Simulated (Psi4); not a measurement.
# U-wB97X-D/def2-SVP (core potential, sweep point 1) run of InHF (SMILES [F][InH])

Aim: the vertical ionisation energy of InHF at U-wB97X-D/def2-SVP (core potential, sweep point 1), from 2 runs. Input form: a Python script.

The results are computed with Psi4 1.11.

## 1. The molecule

The species is InHF (3 atoms), meant as a doublet with charge 0. SMILES: `[F][InH]`. The shape is that of a PBE0-D4/def2-TZVP optimisation.

Bond lengths: F1–In2 1.970 Å, In2–H3 1.779 Å. Angles: F1–In2–H3 113.8°.

## 2. The energy at U-wB97X-D/def2-SVP (core potential, sweep point 1)

File job.py:

```python
import psi4

psi4.set_memory(1600000000)
psi4.set_num_threads(1)
psi4.set_output_file('psi4.out', False)

molecule = psi4.geometry("""
0 2
F      1.088400     0.989500     0.694300
In    -0.522500     0.355100    -0.244800
H     -0.576900    -1.409400    -0.462800
symmetry c1
""")

psi4.set_options({
    'basis': 'def2-SVP',
    'reference': 'uks',
    'puream': True,
    'scf_type': 'pk',
    'dft_radial_points': 99,
    'dft_spherical_points': 590,
    'maxiter': 150,
})

E = psi4.energy("wb97x-d", molecule=molecule)
print('E =', round(E, 9))
```

Started as:

```sh
$ python job.py
```

psi4.out:

```text
Psi4 1.11 release

   => Loading Basis Set <=

    Name: DEF2-SVP
    Role: ORBITAL
    Keyword: BASIS

    !!!  WARNING: ECP capability is in beta. Please check occupations closely.  !!!

   => WB97X-D: Empirical Dispersion <=

    Chai and Head-Gordon Dispersion Correction

        s6 =       1.000000

         ---------------------------------------------------------
                                   SCF
                              UKS Reference
                        1 Threads,   1525 MiB Core
         ---------------------------------------------------------

  ==> Geometry <==

    Molecular point group: c1
    Full point group: Cs

    Geometry (in Angstrom), charge = 0, multiplicity = 2:

       Center              X                  Y                   Z               Mass
    ------------   -----------------  -----------------  -----------------  -----------------
         F            1.602374887076     0.560704567517     0.000000000000    18.998403162730
         IN          -0.261318012762    -0.076492227120    -0.000000000000   114.903878776000
         H           -0.412880062347    -1.848771142845    -0.000000000000     1.007825032230

  Running in c1 symmetry.

  Rotational constants: A =      6.46315  B =      0.26225  C =      0.25203 [cm^-1]
  Rotational constants: A = 193760.33044  B =   7862.11353  C =   7555.53641 [MHz]
  Nuclear repulsion =   58.542473673905171

  Charge       = 0
  Multiplicity = 2
  Electrons    = 31
  Nalpha       = 16
  Nbeta        = 15

  ==> Algorithm <==

  SCF Algorithm Type is PK.
  DIIS enabled.
  MOM disabled.
  Fractional occupation disabled.
  Guess Type is SAD.
  Energy threshold   = 1.00e-06
  Density threshold  = 1.00e-06
  Integral threshold = 1.00e-12

  ==> Primary Basis <==

  Basis Set: DEF2-SVP
    Blend: DEF2-SVP
    Number of shells: 19
    Number of basis functions: 45
    Number of Cartesian functions: 48
    Spherical Harmonics?: true
    Max angular momentum: 2

  Core potential: DEF2-SVP
    Number of shells: 4
    Number of ECP primitives: 18
    Number of ECP core electrons: 28
    Max angular momentum: 3

  ==> DFT Potential <==

   => LibXC <=

    Version 7.1.2

   => Composite Functional: WB97X-D <=

    wB97X-D Hyb-GGA Exchange-Correlation Functional

    Deriv               =              1
    GGA                 =           TRUE
    Meta                =          FALSE

    Exchange Hybrid     =           TRUE
    MP2 Hybrid          =          FALSE

   => Exchange-Correlation Functionals <=

    1.0000   wB97X-D range-separated functional

   => Exact (HF) Exchange <=

    0.7780            HF,LR [omega = 0.2000]
    0.2220               HF

   => LibXC Density Thresholds  <==

    XC_HYB_GGA_XC_WB97X_D:  1.00E-14

   => Molecular Quadrature <=

    Radial Scheme          =       TREUTLER
    Pruning Scheme         =           NONE
    Nuclear Scheme         =       TREUTLER

    Blocking Scheme        =         OCTREE
    BS radius alpha        =              1
    Pruning alpha          =              1
    Radial Points          =             99
    Spherical Points       =            590
    Total Points           =         167012
    Total Blocks           =           1281
    Max Points             =            255
    Max Functions          =             45
    Weights Tolerance      =       1.00E-15

  ==> Integral Setup <==

  Using in-core PK algorithm.
   Calculation information:
      Number of atoms:                   3
      Number of AO shells:              19
      Number of primitives:             40
      Number of atomic orbitals:        48
      Number of basis functions:        45

      Integral cutoff                 1.00e-12
      Number of threads:                 1

  Performing in-core PK
  Using 1608390 doubles for integral storage.
  We computed 17967 shell quartets total.
  Whereas there are 18145 unique shell quartets.

  Computing range-separated integrals for PK
  We computed 17967 wK shell quartets total.
  Whereas there are 18145 wK unique shell quartets.

  ==> DiskJK: Disk-Based J/K Matrices <==

    J tasked:                  Yes
    K tasked:                  Yes
    wK tasked:                 Yes
    Omega:               2.000E-01
    Memory [MiB]:              956
    Schwarz Cutoff:          1E-12

  Cached 100.0% of DFT collocation blocks in 0.183 [GiB].

  Minimum eigenvalue in the overlap matrix is 3.6271303180E-02.
  Reciprocal condition number of the overlap matrix is 1.0707759510E-02.
    Using symmetric orthogonalization.

  ==> Pre-Iterations <==

  SCF Guess: Superposition of Atomic Densities via on-the-fly atomic UHF (no occupation information).

   -------------------------
    Irrep   Nso     Nmo
   -------------------------
     A         45      45
   -------------------------
    Total      45      45
   -------------------------

  ==> Iterations <==

                        Total Energy        Delta E     RMS |[F,P]|

   @UKS iter SAD:  -289.08500310132803   -2.89085e+02   0.00000e+00
   @UKS iter   1:  -290.39185649716359   -1.30685e+00   1.17342e-02 DIIS/ADIIS
   @UKS iter   2:  -290.26913897076469    1.22718e-01   1.88094e-02 DIIS/ADIIS
   @UKS iter   3:  -290.50621764826320   -2.37079e-01   1.04685e-03 DIIS/ADIIS
   @UKS iter   4:  -290.50743685993217   -1.21921e-03   3.54055e-04 DIIS/ADIIS
   @UKS iter   5:  -290.50773419479987   -2.97335e-04   1.31639e-04 DIIS/ADIIS
   @UKS iter   6:  -290.50782504688010   -9.08521e-05   4.93385e-05 DIIS
   @UKS iter   7:  -290.50783744623556   -1.23994e-05   1.82256e-05 DIIS
   @UKS iter   8:  -290.50783985488283   -2.40865e-06   5.88385e-06 DIIS
   @UKS iter   9:  -290.50784018788931   -3.33006e-07   1.55232e-06 DIIS
   @UKS iter  10:  -290.50784020896754   -2.10782e-08   4.70898e-07 DIIS
  Energy and wave function converged.

  ==> Post-Iterations <==

   Electrons on quadrature grid:
      Nalpha   =   15.9999999224 ; deviation = -7.758e-08
      Nbeta    =   14.9999999251 ; deviation = -7.492e-08
      Ntotal   =   30.9999998475 ; deviation = -1.525e-07

   @Spin Contamination Metric:   6.490386494E-03
   @S^2 Expected:                7.500000000E-01
   @S^2 Observed:                7.564903865E-01
   @S   Expected:                5.000000000E-01
   @S   Observed:                5.000000000E-01

    Orbital Energies [Eh]
    ---------------------

    Alpha Occupied:

       1A    -24.727643     2A     -4.796319     3A     -3.199107
       4A     -3.192202     5A     -3.188945     6A     -1.160170
       7A     -0.873426     8A     -0.869574     9A     -0.867580
      10A     -0.865065    11A     -0.859603    12A     -0.518812
      13A     -0.443061    14A     -0.428287    15A     -0.419704
      16A     -0.291755

    Alpha Virtual:

      17A     -0.006332    18A      0.068033    19A      0.116836
      20A      0.205798    21A      0.237955    22A      0.238127
      23A      0.304016    24A      0.386411    25A      0.412190
      26A      0.440138    27A      0.498875    28A      0.534860
      29A      0.745757    30A      1.353753    31A      1.368704
      32A      1.374031    33A      1.563967    34A      1.607733
      35A      1.765672    36A      1.914792    37A      3.239062
      38A      3.240540    39A      3.247155    40A      3.251458
      41A      3.293963    42A     16.094188    43A     16.239826
      44A     16.694738    45A     61.791178

    Beta Occupied:

       1A    -24.724772     2A     -4.793713     3A     -3.197013
       4A     -3.189133     5A     -3.187288     6A     -1.152711
       7A     -0.869296     8A     -0.866443     9A     -0.865572
      10A     -0.861154    11A     -0.856288    12A     -0.498174
      13A     -0.425267    14A     -0.422797    15A     -0.400917

    Beta Virtual:

      16A     -0.074368    17A     -0.000981    18A      0.071417
      19A      0.132833    20A      0.205666    21A      0.240908
      22A      0.250224    23A      0.310437    24A      0.393210
      25A      0.421160    26A      0.441086    27A      0.503982
      28A      0.544789    29A      0.773140    30A      1.360270
      31A      1.374890    32A      1.375980    33A      1.603157
      34A      1.643333    35A      1.775887    36A      1.941555
      37A      3.242648    38A      3.243507    39A      3.252008
      40A      3.258956    41A      3.300595    42A     16.096674
      43A     16.244039    44A     16.695716    45A     61.790426

    Final Occupation by Irrep:
              A
    DOCC [    15 ]
    SOCC [     1 ]
    NA   [    16 ]
    NB   [    15 ]

  @UKS Final Energy:  -290.50784020896754

   => Energetics <=

    Nuclear Repulsion Energy =             58.5424736739051710
    One-Electron Energy =                -592.2987037681900802
    Two-Electron Energy =                 262.3982979786207466
    DFT Exchange-Correlation Energy =     -19.1497272572644270
    Empirical Dispersion Energy =          -0.0001808360389802
    VV10 Nonlocal Energy =                  0.0000000000000000
    Total Energy =                       -290.5078402089675365

  UHF NO Occupations:
  HONO-2 :   14  A 1.9996417
  HONO-1 :   15  A 1.9971512
  HONO-0 :   16  A 1.0000000
  LUNO+0 :   17  A 0.0028488
  LUNO+1 :   18  A 0.0003583
  LUNO+2 :   19  A 0.0000238
  LUNO+3 :   20  A 0.0000081

Computation Completed

Properties will be evaluated at   0.000000,   0.000000,   0.000000 [a0]

Properties computed using the SCF density matrix

 Multipole Moments:

 ------------------------------------------------------------------------------------
     Multipole            Electronic (a.u.)      Nuclear  (a.u.)        Total (a.u.)
 ------------------------------------------------------------------------------------

 L = 1.  Multiply by 2.5417464519 to convert [e a0] to [Debye]
 Dipole X            :        -17.1775724           16.1020080           -1.0755645
 Dipole Y            :         -3.2308689            3.0069949           -0.2238740
 Dipole Z            :          0.0000000           -0.0000000            0.0000000
 Magnitude           :                                                    1.0986166

 ------------------------------------------------------------------------------------

	total time  =          4 seconds =       0.07 minutes
```

Standard output:

```text
E = -290.507840209
```

Wall time 5.1 s (1 thread of Intel Xeon Platinum 8559C (Emerald Rapids), shared host); peak memory 0.4 GiB.

## 3. The singlet cation

File run.py:

```python
import psi4

psi4.set_memory('1600 MB')
psi4.set_num_threads(1)
psi4.set_output_file('output.dat', False)

m = psi4.geometry("""
1 1
F      1.088400     0.989500     0.694300
In    -0.522500     0.355100    -0.244800
H     -0.576900    -1.409400    -0.462800
units angstrom
symmetry c1
""")

psi4.set_options(dict(puream=True, scf_type='pk', dft_radial_points=99, dft_spherical_points=590))

E, wfn = psi4.energy('wb97x-d/def2-SVP', return_wfn=True)
print(f'wb97x-d/def2-SVP energy: {E:.10f} Eh')
```

Started as:

```sh
$ python run.py
```

output.dat:

```text
Psi4 1.11 release

   => Loading Basis Set <=

    Name: DEF2-SVP
    Role: ORBITAL
    Keyword: BASIS

    !!!  WARNING: ECP capability is in beta. Please check occupations closely.  !!!

   => WB97X-D: Empirical Dispersion <=

    Chai and Head-Gordon Dispersion Correction

        s6 =       1.000000

         ---------------------------------------------------------
                                   SCF
                              RKS Reference
                        1 Threads,   1525 MiB Core
         ---------------------------------------------------------

  ==> Geometry <==

    Molecular point group: c1
    Full point group: Cs

    Geometry (in Angstrom), charge = 1, multiplicity = 1:

       Center              X                  Y                   Z               Mass
    ------------   -----------------  -----------------  -----------------  -----------------
         F            1.602374887076     0.560704567517     0.000000000000    18.998403162730
         IN          -0.261318012762    -0.076492227120    -0.000000000000   114.903878776000
         H           -0.412880062347    -1.848771142845    -0.000000000000     1.007825032230

  Running in c1 symmetry.

  Rotational constants: A =      6.46315  B =      0.26225  C =      0.25203 [cm^-1]
  Rotational constants: A = 193760.33044  B =   7862.11353  C =   7555.53641 [MHz]
  Nuclear repulsion =   58.542473673905171

  Charge       = 1
  Multiplicity = 1
  Electrons    = 30
  Nalpha       = 15
  Nbeta        = 15

  ==> Algorithm <==

  SCF Algorithm Type is PK.
  DIIS enabled.
  MOM disabled.
  Fractional occupation disabled.
  Guess Type is SAD.
  Energy threshold   = 1.00e-06
  Density threshold  = 1.00e-06
  Integral threshold = 1.00e-12

  ==> Primary Basis <==

  Basis Set: DEF2-SVP
    Blend: DEF2-SVP
    Number of shells: 19
    Number of basis functions: 45
    Number of Cartesian functions: 48
    Spherical Harmonics?: true
    Max angular momentum: 2

  Core potential: DEF2-SVP
    Number of shells: 4
    Number of ECP primitives: 18
    Number of ECP core electrons: 28
    Max angular momentum: 3

  ==> DFT Potential <==

   => LibXC <=

    Version 7.1.2

   => Composite Functional: WB97X-D <=

    wB97X-D Hyb-GGA Exchange-Correlation Functional

    Deriv               =              1
    GGA                 =           TRUE
    Meta                =          FALSE

    Exchange Hybrid     =           TRUE
    MP2 Hybrid          =          FALSE

   => Exchange-Correlation Functionals <=

    1.0000   wB97X-D range-separated functional

   => Exact (HF) Exchange <=

    0.7780            HF,LR [omega = 0.2000]
    0.2220               HF

   => LibXC Density Thresholds  <==

    XC_HYB_GGA_XC_WB97X_D:  1.00E-14

   => Molecular Quadrature <=

    Radial Scheme          =       TREUTLER
    Pruning Scheme         =           NONE
    Nuclear Scheme         =       TREUTLER

    Blocking Scheme        =         OCTREE
    BS radius alpha        =              1
    Pruning alpha          =              1
    Radial Points          =             99
    Spherical Points       =            590
    Total Points           =         167012
    Total Blocks           =           1281
    Max Points             =            255
    Max Functions          =             45
    Weights Tolerance      =       1.00E-15

  ==> Integral Setup <==

  Using in-core PK algorithm.
   Calculation information:
      Number of atoms:                   3
      Number of AO shells:              19
      Number of primitives:             40
      Number of atomic orbitals:        48
      Number of basis functions:        45

      Integral cutoff                 1.00e-12
      Number of threads:                 1

  Performing in-core PK
  Using 1608390 doubles for integral storage.
  We computed 17967 shell quartets total.
  Whereas there are 18145 unique shell quartets.

  Computing range-separated integrals for PK
  We computed 17967 wK shell quartets total.
  Whereas there are 18145 wK unique shell quartets.

  ==> DiskJK: Disk-Based J/K Matrices <==

    J tasked:                  Yes
    K tasked:                  Yes
    wK tasked:                 Yes
    Omega:               2.000E-01
    Memory [MiB]:              956
    Schwarz Cutoff:          1E-12

  Cached 100.0% of DFT collocation blocks in 0.183 [GiB].

  Minimum eigenvalue in the overlap matrix is 3.6271303180E-02.
  Reciprocal condition number of the overlap matrix is 1.0707759510E-02.
    Using symmetric orthogonalization.

  ==> Pre-Iterations <==

  SCF Guess: Superposition of Atomic Densities via on-the-fly atomic UHF (no occupation information).

   -------------------------
    Irrep   Nso     Nmo
   -------------------------
     A         45      45
   -------------------------
    Total      45      45
   -------------------------

  ==> Iterations <==

                        Total Energy        Delta E     RMS |[F,P]|

   @RKS iter SAD:  -289.08500310132797   -2.89085e+02   0.00000e+00
   @RKS iter   1:  -290.06167619119896   -9.76673e-01   1.12426e-02 ADIIS/DIIS
   @RKS iter   2:  -289.70889684466391    3.52779e-01   2.55992e-02 ADIIS/DIIS
   @RKS iter   3:  -290.18600489102181   -4.77108e-01   1.37952e-03 ADIIS/DIIS
   @RKS iter   4:  -290.18748346461120   -1.47857e-03   5.49407e-04 ADIIS/DIIS
   @RKS iter   5:  -290.18774952923155   -2.66065e-04   6.52885e-05 DIIS
   @RKS iter   6:  -290.18775972863727   -1.01994e-05   1.71797e-05 DIIS
   @RKS iter   7:  -290.18776074508889   -1.01645e-06   6.64511e-06 DIIS
   @RKS iter   8:  -290.18776093550593   -1.90417e-07   1.94174e-06 DIIS
   @RKS iter   9:  -290.18776096298188   -2.74759e-08   5.76686e-07 DIIS
  Energy and wave function converged.

  ==> Post-Iterations <==

   Electrons on quadrature grid:
      Ntotal   =   29.9999998555 ; deviation = -1.445e-07

    Orbital Energies [Eh]
    ---------------------

    Doubly Occupied:

       1A    -24.985625     2A     -5.099108     3A     -3.500431
       4A     -3.498505     5A     -3.489735     6A     -1.406395
       7A     -1.174003     8A     -1.172166     9A     -1.167076
      10A     -1.165137    11A     -1.157017    12A     -0.764148
      13A     -0.676271    14A     -0.669335    15A     -0.661978

    Virtual:

      16A     -0.346608    17A     -0.228120    18A     -0.145475
      19A     -0.085683    20A      0.000365    21A      0.025472
      22A      0.038337    23A      0.090439    24A      0.147241
      25A      0.174442    26A      0.197873    27A      0.259694
      28A      0.310258    29A      0.505959    30A      1.122857
      31A      1.147988    32A      1.156451    33A      1.309782
      34A      1.356756    35A      1.519017    36A      1.660726
      37A      2.997600    38A      2.999616    39A      3.004690
      40A      3.007295    41A      3.048143    42A     15.799276
      43A     15.941296    44A     16.398659    45A     61.487034

    Final Occupation by Irrep:
              A
    DOCC [    15 ]
    NA   [    15 ]
    NB   [    15 ]

  @RKS Final Energy:  -290.18776096298188

   => Energetics <=

    Nuclear Repulsion Energy =             58.5424736739051710
    One-Electron Energy =                -583.5869243630247638
    Two-Electron Energy =                 253.8480329050049704
    DFT Exchange-Correlation Energy =     -18.9911623428282930
    Empirical Dispersion Energy =          -0.0001808360389802
    VV10 Nonlocal Energy =                  0.0000000000000000
    Total Energy =                       -290.1877609629818835

Computation Completed

Properties will be evaluated at   0.000000,   0.000000,   0.000000 [a0]

Properties computed using the SCF density matrix

 Multipole Moments:

 ------------------------------------------------------------------------------------
     Multipole            Electronic (a.u.)      Nuclear  (a.u.)        Total (a.u.)
 ------------------------------------------------------------------------------------

 L = 1.  Multiply by 2.5417464519 to convert [e a0] to [Debye]
 Dipole X            :        -17.9466191           16.1020080           -1.8446112
 Dipole Y            :         -3.3555304            3.0069949           -0.3485355
 Dipole Z            :         -0.0000000           -0.0000000           -0.0000000
 Magnitude           :                                                    1.8772500

 ------------------------------------------------------------------------------------

	total time  =          2 seconds =       0.03 minutes
```

The script printed:

```text
wb97x-d/def2-SVP energy: -290.1877609630 Eh
```

Wall time 3.9 s (1 thread of Intel Xeon Platinum 8559C (Emerald Rapids), shared host); peak memory 0.41 GiB.

## 4. Results

At U-wB97X-D/def2-SVP (core potential, sweep point 1):

```
                                          quantity          value
                        doublet InHF: total energy  -290.50784 Eh
                       doublet InHF: dipole moment         2.79 D
  doublet InHF: HOMO energy (highest over α and β)       -7.94 eV
   doublet InHF: LUMO energy (lowest over α and β)       -2.02 eV
                   doublet InHF: dispersion energy   -0.47 kJ/mol
                                doublet InHF: ⟨S²⟩          0.756
                      singlet cation: total energy  -290.18776 Eh
                       singlet cation: HOMO energy      -18.01 eV
                       singlet cation: LUMO energy       -9.43 eV
                     singlet cation: HOMO–LUMO gap        8.58 eV
                 singlet cation: dispersion energy   -0.47 kJ/mol
vertical ionisation energy (to the singlet cation)       8.710 eV
```

What this shows: Removing an electron at fixed nuclei costs 8.71 eV (840 kJ/mol). Only the singlet of the ionised species was computed; a triplet could lie lower.
